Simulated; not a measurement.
# Alloy of Li2O and Li2S (2 of 32 O sites exchanged), 96 atoms, part 2 of 2

unnamed code, PAW.

**3. HSE06 single point**

The input, in.yaml:

```yaml
crystal:
  lattice:
    - [9.309442, 0.000000, 0.000000]
    - [0.000000, 9.309442, 0.000000]
    - [0.000000, 0.000000, 9.309442]
  atoms:
    - { symbol: Li, position: [0.373956, 0.129224, 0.123779] }
    - { symbol: Li, position: [0.375093, 0.129171, 0.626107] }
    - { symbol: Li, position: [0.362240, 0.612178, 0.111604] }
    - { symbol: Li, position: [0.386877, 0.612149, 0.638336] }
    - { symbol: Li, position: [0.875399, 0.126159, 0.125400] }
    - { symbol: Li, position: [0.873736, 0.126131, 0.624417] }
    - { symbol: Li, position: [0.876850, 0.625694, 0.124076] }
    - { symbol: Li, position: [0.872312, 0.625647, 0.625861] }
    - { symbol: Li, position: [0.123732, 0.373397, 0.124084] }
    - { symbol: Li, position: [0.124741, 0.372269, 0.624805] }
    - { symbol: Li, position: [0.121344, 0.875164, 0.121700] }
    - { symbol: Li, position: [0.110571, 0.888335, 0.638872] }
    - { symbol: Li, position: [0.624455, 0.372275, 0.125114] }
    - { symbol: Li, position: [0.625420, 0.373313, 0.625797] }
    - { symbol: Li, position: [0.638513, 0.888346, 0.110957] }
    - { symbol: Li, position: [0.627789, 0.875097, 0.628164] }
    - { symbol: Li, position: [0.123428, 0.129215, 0.374312] }
    - { symbol: Li, position: [0.125035, 0.126154, 0.875765] }
    - { symbol: Li, position: [0.111234, 0.612155, 0.362615] }
    - { symbol: Li, position: [0.123703, 0.625701, 0.877226] }
    - { symbol: Li, position: [0.625756, 0.129172, 0.375465] }
    - { symbol: Li, position: [0.624046, 0.126142, 0.874103] }
    - { symbol: Li, position: [0.637979, 0.612140, 0.387248] }
    - { symbol: Li, position: [0.625494, 0.625660, 0.872682] }
    - { symbol: Li, position: [0.123790, 0.127399, 0.124153] }
    - { symbol: Li, position: [0.124779, 0.128399, 0.624841] }
    - { symbol: Li, position: [0.121418, 0.625622, 0.121792] }
    - { symbol: Li, position: [0.110709, 0.612338, 0.638994] }
    - { symbol: Li, position: [0.624480, 0.128411, 0.125149] }
    - { symbol: Li, position: [0.625500, 0.127318, 0.625870] }
    - { symbol: Li, position: [0.638613, 0.612342, 0.111075] }
    - { symbol: Li, position: [0.627884, 0.625537, 0.628253] }
    - { symbol: Li, position: [0.374531, 0.367303, 0.374893] }
    - { symbol: Li, position: [0.374534, 0.373674, 0.874932] }
    - { symbol: Li, position: [0.374525, 0.904681, 0.374892] }
    - { symbol: Li, position: [0.374533, 0.875010, 0.874946] }
    - { symbol: Li, position: [0.874573, 0.373659, 0.374902] }
    - { symbol: Li, position: [0.874593, 0.375529, 0.874956] }
    - { symbol: Li, position: [0.874573, 0.874987, 0.374905] }
    - { symbol: Li, position: [0.874558, 0.874536, 0.874938] }
    - { symbol: Li, position: [0.374136, 0.371540, 0.123826] }
    - { symbol: Li, position: [0.375270, 0.371495, 0.626155] }
    - { symbol: Li, position: [0.362338, 0.888571, 0.111652] }
    - { symbol: Li, position: [0.386964, 0.888532, 0.638387] }
    - { symbol: Li, position: [0.875504, 0.374584, 0.125530] }
    - { symbol: Li, position: [0.873812, 0.374555, 0.624548] }
    - { symbol: Li, position: [0.876913, 0.875058, 0.124104] }
    - { symbol: Li, position: [0.872343, 0.875005, 0.625895] }
    - { symbol: Li, position: [0.374690, 0.133392, 0.375045] }
    - { symbol: Li, position: [0.374679, 0.127038, 0.875002] }
    - { symbol: Li, position: [0.374725, 0.596024, 0.375083] }
    - { symbol: Li, position: [0.374684, 0.625702, 0.875040] }
    - { symbol: Li, position: [0.874650, 0.127020, 0.375051] }
    - { symbol: Li, position: [0.874622, 0.125177, 0.874987] }
    - { symbol: Li, position: [0.874681, 0.625689, 0.375050] }
    - { symbol: Li, position: [0.874667, 0.626177, 0.875039] }
    - { symbol: Li, position: [0.123474, 0.371527, 0.374491] }
    - { symbol: Li, position: [0.125168, 0.374579, 0.875849] }
    - { symbol: Li, position: [0.111283, 0.888569, 0.362703] }
    - { symbol: Li, position: [0.123726, 0.875058, 0.877265] }
    - { symbol: Li, position: [0.625789, 0.371490, 0.375637] }
    - { symbol: Li, position: [0.624181, 0.374565, 0.874188] }
    - { symbol: Li, position: [0.638015, 0.888535, 0.387341] }
    - { symbol: Li, position: [0.625518, 0.875018, 0.872724] }
    - { symbol: O, position: [0.999483, 0.000653, 0.999845] }
    - { symbol: O, position: [0.995080, 0.005296, 0.500154] }
    - { symbol: O, position: [0.999518, 0.500095, 0.999883] }
    - { symbol: O, position: [0.995094, 0.495386, 0.500175] }
    - { symbol: O, position: [0.499788, 0.005308, 0.995445] }
    - { symbol: O, position: [0.503737, 0.010157, 0.504107] }
    - { symbol: O, position: [0.499810, 0.495399, 0.995459] }
    - { symbol: O, position: [0.503764, 0.490523, 0.504135] }
    - { symbol: O, position: [0.249369, 0.250376, 0.999772] }
    - { symbol: O, position: [0.249587, 0.250348, 0.499992] }
    - { symbol: O, position: [0.244968, 0.750373, 0.995906] }
    - { symbol: O, position: [0.749723, 0.250353, 0.999867] }
    - { symbol: O, position: [0.749807, 0.250332, 0.500219] }
    - { symbol: O, position: [0.754344, 0.750353, 0.995240] }
    - { symbol: O, position: [0.753697, 0.750333, 0.504621] }
    - { symbol: O, position: [0.245464, 0.010178, 0.245825] }
    - { symbol: O, position: [0.249401, 0.005313, 0.754495] }
    - { symbol: O, position: [0.245498, 0.490552, 0.245860] }
    - { symbol: O, position: [0.249429, 0.495403, 0.754508] }
    - { symbol: O, position: [0.754136, 0.005307, 0.249777] }
    - { symbol: O, position: [0.749701, 0.000617, 0.750073] }
    - { symbol: O, position: [0.754145, 0.495400, 0.249795] }
    - { symbol: O, position: [0.749742, 0.500056, 0.750111] }
    - { symbol: O, position: [0.999420, 0.250372, 0.249728] }
    - { symbol: O, position: [0.999495, 0.250350, 0.750082] }
    - { symbol: O, position: [0.995535, 0.750364, 0.245337] }
    - { symbol: O, position: [0.994871, 0.750349, 0.754718] }
    - { symbol: O, position: [0.499636, 0.250352, 0.249953] }
    - { symbol: O, position: [0.499853, 0.250339, 0.750175] }
    - { symbol: O, position: [0.504246, 0.750338, 0.754065] }
    - { symbol: S, position: [0.246348, 0.750350, 0.503240] }
    - { symbol: S, position: [0.502884, 0.750353, 0.246724] }
kpoints:
  mp_grid: { grid: [1, 1, 1] }
hamiltonian:
  xc: hse06
scf:
  occupations: { method: fermi_dirac, width: 0.01 }
output:
  forces: true
  eigenvalues: true
  populations: true
  eigenstates: { kpoints: [[0, 0, 0]], e_range: [-6.0, 6.0], localisation: true }
```

On the command line:

```sh
$ dft run in.yaml --threads 2 --pin off --max-ram 19000MiB --runs-dir r --events-out ev --progress --plain --backend cuda --devices 0, --max-vram 18GiB
```

The program printed:

```text
Pseudopotentials: kind: paw
Functional definition: HSE06
  parameter a = 0.25
  parameter omega = 0.11/bohr
  exchange = pbe_x - a*pbe_x_sr(omega) + a*exact_x_sr(omega)
  correlation = pbe_c
Crystal: 96 atoms, lattice volume = 806.809 Å³
Basis set: ecut = 420 eV, 15659 PW (Γ), exchange–correlation on 128×128×128 points (8 copies of the dense FFT grid, shifted against one another)
Bands: 288, of which v1, the nominal top of the filled ones, is band 192 counted from 1 (191 counted from 0)
Symmetry: 1 space group operations
Space group: P1 (ITA 1), of the structure as read, at distance tolerance 9.3e-5 Å
k-points: 1
Non-local potential: Li, projectors of the file, l = 0: 3, l = 1: 2, l = 2: 1
Non-local potential: O, projectors of the file, l = 0: 2, l = 1: 2, l = 2: 1
Non-local potential: S, projectors of the file, l = 0: 2, l = 1: 2, l = 2: 2
PAW form: soft (Blöchl's): semilocal exchange-correlation on the pseudo side does not see the compensation charge
PAW frozen core: O, regenerated for the run's functional, and the local potential with it (the file was generated under x = pbe(κ = 0.804, μ = 0.2195149727645171), c = pbe(β = 0.06672455060314922))
PAW frozen core: S, regenerated for the run's functional, and the local potential with it (the file was generated under x = pbe(κ = 0.804, μ = 0.2195149727645171), c = pbe(β = 0.06672455060314922))
PAW one-centre angular grid: Li, 110 points (default); XC on 96 Gauss nodes
PAW one-centre angular grid: O, 110 points (default); XC on 96 Gauss nodes
PAW one-centre angular grid: S, 110 points (default); XC on 64 Gauss nodes
Initial density: superposition of atomic densities (neutral atoms: chi_scale 0, normalization atom), corrected by the library's trained network
Initial wavefunctions: pseudopotential atomic-orbital guess
Functional: x = pbe(κ = 0.804, μ = 0.2195149727645171), c = pbe(β = 0.06672455060314922), warm-up for x = pbe(κ = 0.804, μ = 0.2195149727645171) + 0.25 (exact − pbe) at short range (hse, ω = 0.20786987370883472 Å⁻¹), c = pbe(β = 0.06672455060314922); HSE06 as pw.x's `hse` composes it (authors' and Libxc's form: `xc: wpbeh`)
SCF iter   1: F=—  HF=-32023.461144 eV  |F-HF|=—  |Δ(HF+E_count)|=         —  Δρ=9.76e-4  dr2=1.36e-2  ethr=1.77e-3  ⟨swp⟩=18.0  Hψ=1674  notcnv=0
preconditioner: auto → none  [insulator: Δε(μ)=4.334 eV  Ē_g=14.693 eV  σ=0.010 eV  W_gap=1.00  n_scr=178 (ndim 8)  ℏωp=20.9 eV  f_vac=0.000  D(μ)=0.00/eV (n_scr^D=0)]
SCF iter   2: F=—  HF=-32023.460729 eV  |F-HF|=—  |Δ(HF+E_count)|=   4.15e-4  Δρ=4.32e-4  dr2=1.93e-3  ethr=3.53e-6  ⟨swp⟩=13.0  Hψ=1032  notcnv=0  defer=19
iter 3 solved again at ethr=3.50e-8 eV; its pass at ethr=5.01e-7 eV (dr2=1.34e-4 eV) is discarded
SCF iter   3: F=-32023.461358 eV  HF=-32023.461372 eV  |F-HF|=1.45e-5  |Δ(HF+E_count)|=   6.43e-4  Δρ=1.24e-4  dr2=1.34e-4  ethr=3.50e-8  ⟨swp⟩=6.0  Hψ=1453  notcnv=0  defer=14
SCF 1 stopped early in 3 iterations: F = -32023.461358 eV  dr2 = 1.34e-4
Initial density: handed on by an earlier stage of this run
Initial wavefunctions: those handed on with the density
Functional: x = pbe(κ = 0.804, μ = 0.2195149727645171) + 0.25 (exact − pbe) at short range (hse, ω = 0.20786987370883472 Å⁻¹), c = pbe(β = 0.06672455060314922); HSE06 as pw.x's `hse` composes it (authors' and Libxc's form: `xc: wpbeh`)
Exchange kernel: α = 0.2500, screened, ω = 0.2079 Å⁻¹, Wigner–Seitz truncation, v(0) = 868.8017 eV·Å³, q-mesh 1×1×1, nearest image of the exchange supercell L = 9.31 Å, pair-density grid 45×45×45, without the augmentation charges, whose exchange is taken in its separable form (sized by the pseudopotential files, 64×64×64 at the most)
Frozen-core exchange: fock
SCF iter   1: F=—  HF=-32024.022098 eV  |F-HF|=—  |Δ(HF+E_count)|=         —  Δρ=6.12e-3  dr2=3.09e-1  ethr=3.48e-7  ⟨swp⟩=20.0  Hψ=1677  notcnv=1
preconditioner: auto → none  [insulator: Δε(μ)=5.516 eV  Ē_g=16.988 eV  σ=0.010 eV  W_gap=1.00  n_scr=178 (ndim 8)  ℏωp=20.9 eV  f_vac=0.000  D(μ)=0.00/eV (n_scr^D=0)]
SCF iter   2: F=—  HF=-32023.944954 eV  |F-HF|=—  |Δ(HF+E_count)|=   7.71e-2  Δρ=4.32e-3  dr2=6.18e-2  ethr=3.48e-7  ⟨swp⟩=6.0  Hψ=1130  notcnv=0
SCF iter   3: F=—  HF=-32024.029461 eV  |F-HF|=—  |Δ(HF+E_count)|=   8.45e-2  Δρ=1.75e-3  dr2=2.65e-2  ethr=3.48e-7  ⟨swp⟩=6.0  Hψ=1124  notcnv=0
SCF iter   4: F=—  HF=-32024.022084 eV  |F-HF|=—  |Δ(HF+E_count)|=   7.38e-3  Δρ=3.60e-4  dr2=1.95e-3  ethr=3.48e-7  ⟨swp⟩=3.0  Hψ=823  notcnv=0
SCF iter   5: F=—  HF=-32024.024296 eV  |F-HF|=—  |Δ(HF+E_count)|=   2.21e-3  Δρ=4.12e-4  dr2=1.31e-3  ethr=3.48e-7  ⟨swp⟩=8.0  Hψ=639  notcnv=0  defer=3
SCF iter   6: F=-32024.023943 eV  HF=-32024.023948 eV  |F-HF|=4.83e-6  |Δ(HF+E_count)|=   3.48e-4  Δρ=5.49e-5  dr2=1.55e-5  ethr=3.17e-7  ⟨swp⟩=6.0  Hψ=587  notcnv=0
SCF 2 stopped early in 6 iterations: F = -32024.023943 eV  dr2 = 1.55e-5
  Residual-converged pass: ⟨swp⟩=4.0  Hψ=723  notcnv=0  max |occ|·‖R‖ = 6.1e-6 eV (tolerance 6.7e-6 eV)  dr2=1.58e-5  dr2_onsite=1.77e-6  max |Δocc| = 0.0e0
[... from here the SCF cycle lines were not kept, up to the last twenty ...]
hybrid outer 1: dexx = +1.058e-1 eV, tail = 1.28e-4 eV
SCF iter   1: F=—  HF=-32024.023856 eV  |F-HF|=—  |Δ(HF+E_count)|=         —  Δρ=3.05e-5  dr2=5.12e-6  ethr=1.67e-7  ⟨swp⟩=20.0  Hψ=891  notcnv=1
preconditioner: auto → none  [insulator: Δε(μ)=5.588 eV  Ē_g=16.943 eV  σ=0.010 eV  W_gap=1.00  n_scr=178 (ndim 8)  ℏωp=20.9 eV  f_vac=0.000  D(μ)=0.00/eV (n_scr^D=0)]
SCF iter   2: F=—  HF=-32024.023858 eV  |F-HF|=—  |Δ(HF+E_count)|=   2.30e-6  Δρ=1.02e-5  dr2=4.32e-7  ethr=1.11e-9  ⟨swp⟩=5.0  Hψ=617  notcnv=0
SCF iter   3: F=—  HF=-32024.023860 eV  |F-HF|=—  |Δ(HF+E_count)|=   1.98e-6  Δρ=1.04e-5  dr2=7.06e-7  ethr=7.77e-11  ⟨swp⟩=6.0  Hψ=836  notcnv=0  defer=19
SCF iter   4: F=—  HF=-32024.023860 eV  |F-HF|=—  |Δ(HF+E_count)|=   1.21e-7  Δρ=3.71e-6  dr2=9.83e-8  ethr=7.77e-11  ⟨swp⟩=6.0  Hψ=713  notcnv=0  defer=5
SCF iter   5: F=-32024.023860 eV  HF=-32024.023860 eV  |F-HF|=2.82e-9  |Δ(HF+E_count)|=   1.93e-8  Δρ=8.42e-7  dr2=4.76e-9  ethr=2.39e-11  ⟨swp⟩=5.0  Hψ=663  notcnv=0  defer=5
SCF 3 converged in 5 iterations: F = -32024.023860 eV  dr2 = 4.76e-9
  Residual-converged pass: ⟨swp⟩=2.0  Hψ=480  notcnv=0  max |occ|·‖R‖ = 1.2e-6 eV (tolerance 3.1e-6 eV)  dr2=4.66e-9  dr2_onsite=3.38e-10  max |Δocc| = 0.0e0
hybrid outer 2: dexx = +1.306e-6 eV, tail = 2.39e-8 eV, Δε = 1.04e-3 eV (about 1.61e-5 eV left of the loop's levels), ΔF = 1.84e-3 eV/Å (tail 1.17e-4)
NSCF: frozen V_eff on 1 k-points
hybrid SCF converged: 2 outer / 11 inner (+3 warm-up), last move |dexx| = 1.31e-6 eV, tail = 2.39e-8 eV
Stability not checked: this state was not tested for a lower state beside it, because the functional holds exact exchange (a hybrid, or Hartree-Fock), whose exchange loop this test does not read (fock_operator; see scf.lower_state_search)
Free energy (F): -32024.023860 eV
Harris-Foulkes:  -32024.023860 eV  (|F-HF|=2.82e-9)
Internal energy: -32024.023860 eV  (E = F + TS)
E sigma→0 (E₀):  -32024.023860 eV
Fermi energy:    5.427140 eV
--- Per-component energies (eV) ---
  E_band       = -6386.824153
  E_kinetic    = 7034.103383
  E_local      = -17904.404288  (includes V_loc(G=0)·N_el)
  E_nonlocal   = -651.861412
  E_hartree    = 5971.285051
  E_xc         = -2562.041339
  E_vxc        = -3192.354194  (∫ρ·V_xc dr)
  E_exx        = -1349.933682  (= α·E_x^exact, valence–valence)
  E_paw        = -6559.753282  (= ΣΔE_a)
  E_vpaw       = -915.088369  (= ΣTr[D̂ρ^β])
  E_aug_tail   = 0.076210  (compensation charges beyond the density's cutoff)
  E_ewald      = -16000.508006
  E_core_change = -0.986493  (= ΣΔE_core)
  E_smearing   = -0.000000  (= −TS)
  E_closure    = -0.000002  (closes the sum)
  Σ components = -32024.023860   (vs F -32024.023860, Δ=3.64e-12)
--- Forces (eV/Å), atoms counted from 1 ---
  atom   1  Li    -0.00374386     0.00639633    -0.00161725
  atom   2  Li     0.01098430     0.00645714     0.00612027
  atom   3  Li    -0.00722883    -0.01123788    -0.01203055
  atom   4  Li     0.01325682    -0.01136749     0.01804005
  atom   5  Li     0.00187468     0.00464629     0.00856185
  atom   6  Li     0.00237396     0.00457658    -0.00129539
  atom   7  Li     0.00465152     0.00744430    -0.00126003
  atom   8  Li     0.00109544     0.00727910     0.00519125
  atom   9  Li     0.00708682    -0.00110527     0.00713348
  atom  10  Li    -0.00176488    -0.00139330     0.00553565
  atom  11  Li    -0.00332117     0.00400950    -0.00310839
  atom  12  Li    -0.01109785     0.01399508     0.01724887
  atom  13  Li     0.00550263    -0.00139021    -0.00179540
  atom  14  Li     0.00008760    -0.00098199    -0.00018149
  atom  15  Li     0.01738986     0.01384746    -0.01155535
  atom  16  Li     0.00753399     0.00414106     0.00762578
  atom  17  Li    -0.00181321     0.00658216    -0.00352941
  atom  18  Li     0.00841163     0.00480630     0.00167370
  atom  19  Li    -0.01175407    -0.01076032    -0.00739902
  atom  20  Li    -0.00107355     0.00709774     0.00469044
  atom  21  Li     0.00589669     0.00633776     0.01091367
  atom  22  Li    -0.00110257     0.00446567     0.00246632
  atom  23  Li     0.01783459    -0.01107369     0.01320428
  atom  24  Li     0.00507435     0.00716108     0.00096321
  atom  25  Li     0.00044135     0.00062915     0.00034818
  atom  26  Li    -0.00556381     0.00182880     0.00163022
  atom  27  Li    -0.00776171    -0.00441795    -0.00777275
  atom  28  Li    -0.01717478    -0.01360707     0.01140959
  atom  29  Li     0.00162798     0.00160627    -0.00561878
  atom  30  Li    -0.00705271     0.00101329    -0.00708153
  atom  31  Li     0.01190551    -0.01364451    -0.01732509
  atom  32  Li     0.00290939    -0.00367323     0.00299894
  atom  33  Li     0.00200416    -0.00233502     0.00201588
  atom  34  Li     0.00504807    -0.00008394     0.00253199
  atom  35  Li     0.00371416     0.03483231     0.00385037
  atom  36  Li     0.00215951     0.00459035     0.00246500
  atom  37  Li     0.00242647    -0.00001390     0.00486671
  atom  38  Li     0.00227385    -0.00034876     0.00237583
  atom  39  Li     0.00265253     0.00494525     0.00227666
  atom  40  Li     0.00213456    -0.00642707     0.00184787
  atom  41  Li    -0.01088956    -0.00628555    -0.00578272
  atom  42  Li     0.00343120    -0.00665903     0.00188531
  atom  43  Li    -0.01283990     0.01102947    -0.01846391
  atom  44  Li     0.00730313     0.01125507     0.01143420
  atom  45  Li    -0.00277344    -0.00490445     0.00133249
  atom  46  Li    -0.00150987    -0.00494175    -0.00852690
  atom  47  Li    -0.00105072    -0.00720856    -0.00519776
  atom  48  Li    -0.00425201    -0.00705348     0.00093530
  atom  49  Li    -0.00202312     0.00267656    -0.00200006
  atom  50  Li    -0.00488647     0.00010532    -0.00220281
  atom  51  Li    -0.00395595    -0.03510647    -0.00350358
  atom  52  Li    -0.00197092    -0.00464899    -0.00256516
  atom  53  Li    -0.00233495     0.00024710    -0.00508757
  atom  54  Li    -0.00221098     0.00041449    -0.00213018
  atom  55  Li    -0.00278086    -0.00464890    -0.00186568
  atom  56  Li    -0.00231667     0.00617813    -0.00240470
  atom  57  Li    -0.00611424    -0.00629999    -0.01093970
  atom  58  Li     0.00117717    -0.00467625    -0.00238313
  atom  59  Li    -0.01870457     0.01083641    -0.01316326
  atom  60  Li    -0.00495778    -0.00716395    -0.00061475
  atom  61  Li     0.00201205    -0.00657874     0.00365390
  atom  62  Li    -0.00840938    -0.00493721    -0.00168317
  atom  63  Li     0.01174659     0.01125657     0.00748387
  atom  64  Li     0.00096563    -0.00724217    -0.00446350
  atom  65  O      0.00115717    -0.00293746     0.00145493
  atom  66  O     -0.00548450     0.00711435    -0.00003009
  atom  67  O      0.00077028     0.00243207     0.00075559
  atom  68  O     -0.00554284    -0.00680789    -0.00022497
  atom  69  O     -0.00014534     0.00687037    -0.00522460
  atom  70  O      0.00384400     0.00779950     0.00366444
  atom  71  O     -0.00034409    -0.00704257    -0.00538155
  atom  72  O      0.00393238    -0.00750916     0.00353773
  atom  73  O      0.00104813    -0.00022096     0.00167507
  atom  74  O      0.00277847    -0.00008919    -0.00240868
  atom  75  O     -0.00758291    -0.00007819    -0.00750346
  atom  76  O     -0.00099417     0.00005370     0.00091576
  atom  77  O     -0.00142643     0.00022496    -0.00112236
  atom  78  O      0.00743360     0.00013194    -0.00707095
  atom  79  O      0.00713750     0.00001943     0.00764155
  atom  80  O     -0.00378329     0.00798516    -0.00385643
  atom  81  O      0.00054037     0.00657294     0.00550276
  atom  82  O     -0.00422614    -0.00826791    -0.00430163
  atom  83  O      0.00010536    -0.00704316     0.00544426
  atom  84  O      0.00535876     0.00697460     0.00018541
  atom  85  O     -0.00060055    -0.00266277    -0.00069054
  atom  86  O      0.00550936    -0.00711311     0.00028834
  atom  87  O     -0.00153264     0.00284210    -0.00154984
  atom  88  O      0.00130895    -0.00030908     0.00125189
  atom  89  O      0.00114809     0.00002935    -0.00076521
  atom  90  O     -0.00729411    -0.00003054    -0.00766793
  atom  91  O     -0.00728046     0.00019716     0.00719463
  atom  92  O     -0.00259433    -0.00010986     0.00254289
  atom  93  O     -0.00128838     0.00011759    -0.00161905
  atom  94  O      0.00778258     0.00024873     0.00716009
  atom  95  S     -0.00317219    -0.00002058     0.00359531
  atom  96  S      0.00294903     0.00014059    -0.00351845
  max |Σ_I F_I| component: 6.55e-5 eV/Å
--- Band table (eV) ---
  k-point 0: bands = [... 180 lower levels ..., "1.3486", "1.3510", "1.3525", "1.5475", "1.5518", "1.6403", "1.6739", "1.8770", "2.0851", "2.1300", "2.1604", "2.6342", "8.2217", "8.2398", "8.2683", "8.7990", "9.4897", "9.5089", "9.5204", "9.5224", "9.5839", "9.8363", "10.3836", "10.5343", ... 84 higher levels ...]
--- Löwdin populations: 96 sites ---
  site symbol       q [e]
     0     Li      2.2628
     1     Li      2.2628
[... 94 atoms left out ...]
  spilling = 0.013185 (of n_electrons = 384.000000)
```

Wall time 27 s (1 × NVIDIA H100 80GB HBM3 with 2 threads of AMD EPYC 7R13, shared host); peak host memory 2.4 GiB.

At the Γ point alone the filled levels end at 2.634 eV and the empty ones begin at 8.222 eV, a spacing of 5.59 eV.

The states next to the gap (eigenstates.tsv), from the top filled level:

```
level (eV)  spin  filling  atoms sharing it  main element  its share  largest atom
     -0.55  both     2.00               9.4             S       0.43    S96 (0.22)
     -0.50  both     2.00              19.2             O       0.54    S95 (0.14)
     -0.47  both     2.00              17.6             O       0.52    S95 (0.14)
      0.00  both     2.00               6.7             S       0.52    S95 (0.26)
      5.59  both     0.00              83.2            Li       0.81             –
      5.61  both     0.00              81.3            Li       0.80             –
      5.63  both     0.00              85.7            Li       0.82             –
      6.16  both     0.00              84.0            Li       0.77             –
```

The largest force by HSE06 is only 0.04 eV/Å (on Li51), so the positions lie close to this level's own in this cell.

**4. Results**

What follows sums up all 2 parts. Changes of volume or cell count from the first structure of part 1.

```
             level        time   k points  top filled to lowest empty (eV)
PBEsol, relaxation  15 s (GPU)  (¼, ¼, ¼)                             4.69
             HSE06  27 s (GPU)          Γ                             5.59
```

| quantity | value |
| --- | --- |
| relaxation | 6 recorded steps, 3.75 eV gained |
| largest shift | 0.29 Å (Li51) |
| relaxed cell | a = 9.309 Å, b = 9.309 Å, c = 9.309 Å, α = 90.00°, β = 90.00°, γ = 90.00° |
| mean bonds | Li–O 2.004, Li–S 2.217 Å |

The relaxation lowers the energy by 3.75 eV; the largest shift is 0.29 Å (Li51), while the volume changes by +0.7 %. The mean lengths of the listed bonds run from Li–O 2.00 Å to Li–S 2.22 Å. The relaxation ran on other k points, so part of any difference from the later rows can come from the mesh. With one k point the spacing samples only the states that fold onto it, so it can exceed the gap over the zone.
